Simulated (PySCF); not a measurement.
# SiTe⁺: basis, grid and Hamiltonian

Which parts of the numerical set-up matter for SiTe⁺? Each run edits the base script.

The runs use PySCF 2.14.0; method and basis as typed in the scripts.

3 further runs of the same task are left out: 2 for a known fault of the program, 1 that didn't finish.

**1. The system as given**

SiTe⁺: 2 atoms, charge 1, spin multiplicity 2.

Bond lengths: Si1–Te2 2.282 Å.

**2. The base run**

Input file input.py:

```python
from pyscf import gto, dft

mol = gto.M(
    atom='Si 0 0 0; Te 0 0 2.282',
    basis='crenbl',
    ecp={'Si': 'crenbl', 'Te': 'crenbl'},
    charge=1,
    spin=1,
    verbose=3,
)
mf = dft.UKS(mol, xc='b3lyp5')
mf.kernel()
mf.dip_moment()
print('orbital energies (hartree):', [e[max(0, n-3):n+3].round(4) for e, n in zip(mf.mo_energy, mol.nelec)])
```

Started as:

```console
OMP_NUM_THREADS=1 python input.py
```

The log of this run is left out.

Base result: E(SCF) = -99.727042 Eh, ⟨S²⟩ = 0.766.

The bond length is a typed value, not an optimised one. The dipole of an ion depends on the origin.

**3. Cartesian functions on**

Variant 1 changes Cartesian functions: off → on.

input.py, as its differences from that of step 2:

```diff
@@ -8,2 +8,3 @@
     spin=1,
+    cart=True,
     verbose=3,
```

Started as:

```console
OMP_NUM_THREADS=1 python input.py
```

Log:

```text
WARN: HOMO -0.518649304507084 >= LUMO -0.518649304507085

converged SCF energy = -99.7377280721554  <S^2> = 0.76556705  2S+1 = 2.0155069

WARN: System has nonzero charge 1; the dipole moment is origin-dependent.
Location of origin: [0. 0. 0.]

Dipole moment(X, Y, Z, Debye):  0.00000,  0.00000,  4.85152
orbital energies (hartree): [array([-0.5254, -0.4851, -0.4851, -0.3316, -0.3316, -0.206 ]), array([-0.6619, -0.48  , -0.48  , -0.4259, -0.3166, -0.3166])]
```

Run time: 3.3 s. Hardware: 1 thread of Intel Xeon Platinum 8488C, shared host.

Result: E(SCF) = -99.737728 Eh (-0.2908 eV from the base), ⟨S²⟩ = 0.766.

**4. Def2-svp**

Variant 2 changes basis set: crenbl → def2-svp. The core potential changes with it: totals don't compare.

input.py, as its differences from that of step 2:

```diff
@@ -4,4 +4,4 @@
     atom='Si 0 0 0; Te 0 0 2.282',
-    basis='crenbl',
-    ecp={'Si': 'crenbl', 'Te': 'crenbl'},
+    basis='def2-svp',
+    ecp={'Te': 'def2-svp'},
     charge=1,
```

Started as:

```console
OMP_NUM_THREADS=1 python input.py
```

Log:

```text
WARN: HOMO -0.718044550861215 >= LUMO -0.718044550861215

converged SCF energy = -557.033639928489  <S^2> = 0.75626379  2S+1 = 2.006254

WARN: System has nonzero charge 1; the dipole moment is origin-dependent.
Location of origin: [0. 0. 0.]

Dipole moment(X, Y, Z, Debye): -0.00000,  0.00000,  4.58936
orbital energies (hartree): [array([-0.5299, -0.4865, -0.4865, -0.3329, -0.3329, -0.2071]), array([-0.6582, -0.4816, -0.4816, -0.4369, -0.3203, -0.3203])]
```

Run time: 4 s. Hardware: 1 thread of Intel Xeon Platinum 8488C, shared host.

Result: E(SCF) = -557.033640 Eh, ⟨S²⟩ = 0.756.

**5. Integration grid (50, 194)**

Variant 3 changes integration grid: default → (50, 194).

input.py, as its differences from that of step 2:

```diff
@@ -11,2 +11,3 @@
 mf = dft.UKS(mol, xc='b3lyp5')
+mf.grids.atom_grid = (50, 194)
 mf.kernel()
```

Started as:

```console
OMP_NUM_THREADS=1 python input.py
```

Log:

```text
WARN: HOMO -0.536776448854361 >= LUMO -0.536776448854362

converged SCF energy = -99.7270484209757  <S^2> = 0.76551138  2S+1 = 2.0154517

WARN: System has nonzero charge 1; the dipole moment is origin-dependent.
Location of origin: [0. 0. 0.]

Dipole moment(X, Y, Z, Debye):  0.00000,  0.00000,  4.80818
orbital energies (hartree): [array([-0.526 , -0.4857, -0.4857, -0.3321, -0.3321, -0.2044]), array([-0.661 , -0.4807, -0.4807, -0.4267, -0.317 , -0.317 ])]
```

It took 1.5 s on 1 thread of Intel Xeon Platinum 8488C, shared host.

This run: E(SCF) = -99.727048 Eh (-0.0002 eV from the base), ⟨S²⟩ = 0.766.

**6. Comparison**

```
                       run  E(SCF) (hartree)  from base (eV)  functions
                      base        -99.727042               0         48
    Cartesian functions on        -99.737728         -0.2908        n/a
                  def2-svp       -557.033640  not comparable         44
integration grid (50, 194)        -99.727048         -0.0002         48
```

Wall time on 1 thread of Intel Xeon Platinum 8488C, shared host, start-up included: base 3.3 s; Cartesian functions on 3.3 s; def2-svp 4 s; integration grid (50, 194) 1.5 s.

The largest comparable shift of the SCF energy, -0.291 eV, comes with the run “Cartesian functions on”.
